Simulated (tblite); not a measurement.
**C2H5BO (SMILES BC1CO1) at GFN1-xTB**

We compute a structure relaxation of C2H5BO. 

The results are computed with tblite 0.8.0.

18 further runs of the same task are left out: 18 set aside as unsound or not needed.

**1. The system as given**

The species is C2H5BO (9 atoms), meant as a singlet with charge 0. SMILES: `BC1CO1`. The coordinates come from a GFN2-xTB relaxation. The run starts from this shape.

Bond lengths: B1–C2 1.550 Å, C2–C3 1.488 Å, C2–O4 1.421 Å, C3–O4 1.376 Å, B1–H5 1.166 Å, B1–H6 1.167 Å, C2–H7 1.091 Å, C3–H8 1.085 Å, C3–H9 1.086 Å. Some angles: B1–C2–C3 119.7°, B1–C2–O4 119.6°, C3–C2–O4 56.4°, C2–C3–O4 59.3°, C2–O4–C3 64.2°, B1–C2–H7 120.0°, C3–C2–H7 113.3°, O4–C2–H7 111.9°, C2–B1–H5 119.6°, C2–B1–H6 119.0°.

**2. A geometry optimisation at GFN1-xTB**

molecule.xyz reads:

```xyz
9

B     -0.665350     1.036150    -0.722470
C      0.497270     0.192440    -0.139550
C      0.197160    -0.976250     0.730480
O      0.659710    -1.157360    -0.552420
H     -1.571340     0.499010    -1.222950
H     -0.622390     2.198410    -0.630740
H      1.453690     0.665610     0.087820
H     -0.836310    -1.252150     0.913520
H      0.887560    -1.205870     1.536290
```

xtb_job.py reads:

```python
import json
import numpy as np
from tblite.interface import Calculator
from tblite.interface import symbols_to_numbers
from scipy.optimize import minimize

symbols = list(map(str, np.loadtxt("molecule.xyz", skiprows=2, usecols=0, dtype=str, ndmin=1)))
numbers = np.array(symbols_to_numbers(symbols))
positions = np.loadtxt("molecule.xyz", skiprows=2, usecols=(1, 2, 3), ndmin=2) / 0.529177210903

calc = Calculator("GFN1-xTB", numbers, positions, charge=0, uhf=0)
calc.set("verbosity", 0)
calc.set("accuracy", 0.01)
last, frames, energies, grads = [None], [], [], []

def fun(x):
    calc.update(x.reshape(-1, 3))
    last[0] = calc.singlepoint(last[0])
    return float(last[0].get('energy')), last[0].get('gradient').ravel()

def show(x):
    e, g = fun(x)
    frames.append(x.reshape(-1, 3).tolist())
    energies.append(e)
    grads.append(g.reshape(-1, 3).tolist())
    print(f"{len(energies) - 1:4d} {e:16.9f} {np.abs(g).max():12.3e} {np.linalg.norm(g):12.3e}")

print("step      energy/Eh       max grad     grad norm")
show(positions.ravel())
opt = minimize(fun, positions.ravel(), jac=True, method="BFGS", callback=show, options={"gtol": 3e-05, "maxiter": 500})
print("converged:", opt.success, "-", opt.message)
fun(opt.x)
sp = last[0]
final = opt.x.reshape(-1, 3)
print("final geometry (angstrom)")
for s, p in zip(symbols, final * 0.529177210903):
    print(f"{s:<2} {p[0]:12.6f} {p[1]:12.6f} {p[2]:12.6f}")
print(f"total energy: {sp.get('energy') * 2625.4996:.8f} kJ/mol")
eps = np.atleast_2d(sp.get("orbital-energies")) * 27.211386
occ = np.atleast_2d(sp.get("orbital-occupations"))
filled = occ.sum(axis=0) if eps.shape[0] == 1 else occ[0]
homo = np.nonzero(filled > 0.5)[0].max()
print("  MO   occupation   energy/eV")
for i in range(max(0, homo - 4), min(eps.shape[1], homo + 5)):
    print(f"{i + 1:4d} {filled[i]:10.4f} {eps[0, i]:12.4f}")
mu = sp.get("dipole") * 2.541746
print(f"Dipole moment: {np.linalg.norm(mu):.4f} D, components " + " ".join(f"{c:.4f}" for c in mu))
q = sp.get("charges")
print("Charges:", " ".join(f"{s}{i + 1}={c:+.4f}" for i, (s, c) in enumerate(zip(symbols, q))))
out = {k: np.asarray(sp.get(k)).tolist() for k in ("energy", "gradient", "charges", "dipole", "orbital-energies", "orbital-occupations")}
out.update(symbols=symbols, positions=(positions * 0.529177210903).tolist(), final=final.tolist(), frames=frames, step_energies=energies, grads=grads, success=bool(opt.success))
json.dump(out, open("results.json", "w"))
```

Started as:

```sh
python xtb_job.py
```

The program printed:

```text
step      energy/Eh       max grad     grad norm
   0    -12.951280411    9.790e-03    1.860e-02
   1    -12.951540605    4.572e-03    9.897e-03
   2    -12.951661967    2.603e-03    3.817e-03
   3    -12.951676639    1.451e-03    2.908e-03
   4    -12.951692309    1.072e-03    2.082e-03
   5    -12.951698161    6.595e-04    1.763e-03
   6    -12.951703244    4.966e-04    1.417e-03
   7    -12.951706289    5.164e-04    1.349e-03
   8    -12.951710133    5.185e-04    1.483e-03
   9    -12.951714223    6.386e-04    1.575e-03
  10    -12.951718317    5.906e-04    1.492e-03
  11    -12.951722036    5.644e-04    1.485e-03
  12    -12.951726672    7.427e-04    1.768e-03
  13    -12.951733544    9.841e-04    2.192e-03
  14    -12.951741742    8.895e-04    2.189e-03
  15    -12.951747748    5.378e-04    1.564e-03
  16    -12.951750891    5.801e-04    1.161e-03
  17    -12.951753288    6.017e-04    1.279e-03
  18    -12.951756958    8.218e-04    1.663e-03
  19    -12.951762312    1.011e-03    1.896e-03
  20    -12.951767433    7.187e-04    1.527e-03
  21    -12.951770271    3.862e-04    9.727e-04
  22    -12.951771666    3.375e-04    8.463e-04
  23    -12.951772981    4.050e-04    9.057e-04
  24    -12.951774429    4.054e-04    8.728e-04
  25    -12.951775517    3.552e-04    6.702e-04
  26    -12.951776171    2.409e-04    5.569e-04
  27    -12.951776733    2.760e-04    6.039e-04
  28    -12.951777505    4.040e-04    7.155e-04
  29    -12.951778466    3.855e-04    7.571e-04
  30    -12.951779402    4.174e-04    6.915e-04
  31    -12.951780199    3.352e-04    6.478e-04
  32    -12.951780980    2.555e-04    6.793e-04
  33    -12.951781835    2.839e-04    6.991e-04
  34    -12.951782632    2.814e-04    6.108e-04
  35    -12.951783178    1.841e-04    4.572e-04
  36    -12.951783479    1.231e-04    3.472e-04
  37    -12.951783656    1.016e-04    2.864e-04
  38    -12.951783787    1.266e-04    2.632e-04
  39    -12.951783919    1.487e-04    2.818e-04
  40    -12.951784082    1.292e-04    3.154e-04
  41    -12.951784254    1.309e-04    2.936e-04
  42    -12.951784369    8.707e-05    1.973e-04
  43    -12.951784420    7.892e-05    1.398e-04
  44    -12.951784453    6.414e-05    1.507e-04
  45    -12.951784506    8.550e-05    2.002e-04
  46    -12.951784594    1.224e-04    2.578e-04
  47    -12.951784731    1.295e-04    2.905e-04
  48    -12.951784871    7.727e-05    2.484e-04
  49    -12.951784945    6.585e-05    1.800e-04
  50    -12.951785001    7.376e-05    1.600e-04
  51    -12.951785047    1.042e-04    1.709e-04
  52    -12.951785098    9.532e-05    1.542e-04
  53    -12.951785130    4.660e-05    8.969e-05
  54    -12.951785139    1.950e-05    4.166e-05
converged: True - Optimization terminated successfully.
final geometry (angstrom)
B     -0.650598     1.017933    -0.717748
C      0.516179     0.185089    -0.154715
C      0.191182    -0.959882     0.734841
O      0.646925    -1.170543    -0.550454
H     -1.550703     0.490261    -1.273438
H     -0.661921     2.191768    -0.558146
H      1.475607     0.664284     0.054158
H     -0.848873    -1.220985     0.923824
H      0.882201    -1.197934     1.541659
total energy: -34004.90670283 kJ/mol
  MO   occupation   energy/eV
   7     2.0000     -14.7857
   8     2.0000     -13.4702
   9     2.0000     -13.1477
  10     2.0000     -12.7820
  11     2.0000     -12.2783
  12     0.0000      -8.0458
  13     0.0000      -3.5412
  14     0.0000      -3.0092
  15     0.0000      -2.6755
Dipole moment: 2.6903 D, components -0.2504 1.1364 2.4256
Charges: B1=+0.1963 C2=+0.1176 C3=+0.1970 O4=-0.4447 H5=-0.0666 H6=-0.0826 H7=+0.0257 H8=+0.0275 H9=+0.0299
```

Wall time 0.9 s (1 thread of Intel Xeon at 2.70GHz, shared host).

Steps, from the record of the run:

| step | energy from the first frame kept (eV) | largest force (eV/Å) |
| --- | --- | --- |
| 0 | 0.0000 | 0.7159 |
| 3 | -0.0108 | 0.0939 |
| 6 | -0.0115 | 0.0305 |
| 9 | -0.0118 | 0.0440 |
| 12 | -0.0121 | 0.0411 |
| 15 | -0.0127 | 0.0400 |
| 18 | -0.0130 | 0.0536 |
| 21 | -0.0133 | 0.0231 |
| 24 | -0.0134 | 0.0316 |
| 27 | -0.0135 | 0.0152 |
| 30 | -0.0136 | 0.0240 |
| 33 | -0.0136 | 0.0173 |
| 36 | -0.0137 | 0.0081 |
| 39 | -0.0137 | 0.0083 |
| 42 | -0.0137 | 0.0053 |
| 45 | -0.0137 | 0.0051 |
| 48 | -0.0137 | 0.0057 |
| 51 | -0.0137 | 0.0057 |
| 54 | -0.0137 | 0.0010 |

After the run. Bond lengths: B1–C2 1.540 Å, C2–C3 1.486 Å, C2–O4 1.418 Å, C3–O4 1.380 Å, B1–H5 1.182 Å, B1–H6 1.185 Å, C2–H7 1.093 Å, C3–H8 1.089 Å, C3–H9 1.089 Å. Some angles: B1–C2–C3 118.0°, B1–C2–O4 119.0°, C3–C2–O4 56.7°, C2–C3–O4 59.2°, C2–O4–C3 64.1°, B1–C2–H7 119.9°, C3–C2–H7 114.6°, O4–C2–H7 113.1°, C2–B1–H5 120.5°, C2–B1–H6 119.6°.

**3. Results**

Level: GFN1-xTB.

| quantity | value |
| --- | --- |
| total energy at the end | -12.95179 Eh |
| dipole moment | 2.69 D |
| HOMO energy | -12.28 eV |
| LUMO energy | -8.05 eV |
| HOMO–LUMO gap | 4.23 eV |

What this shows: At the final geometry: Bond lengths: B1–C2 1.540 Å, C2–C3 1.486 Å, C2–O4 1.418 Å, C3–O4 1.380 Å, B1–H5 1.182 Å, B1–H6 1.185 Å, C2–H7 1.093 Å, C3–H8 1.089 Å, C3–H9 1.089 Å. Some angles: B1–C2–C3 118.0°, B1–C2–O4 119.0°, C3–C2–O4 56.7°, C2–C3–O4 59.2°, C2–O4–C3 64.1°, B1–C2–H7 119.9°, C3–C2–H7 114.6°, O4–C2–H7 113.1°, C2–B1–H5 120.5°, C2–B1–H6 119.6°. The optimisation took 54 steps and changed the energy by -0.014 eV. Mulliken charges run from -0.44 on O4 to +0.20 on C3.
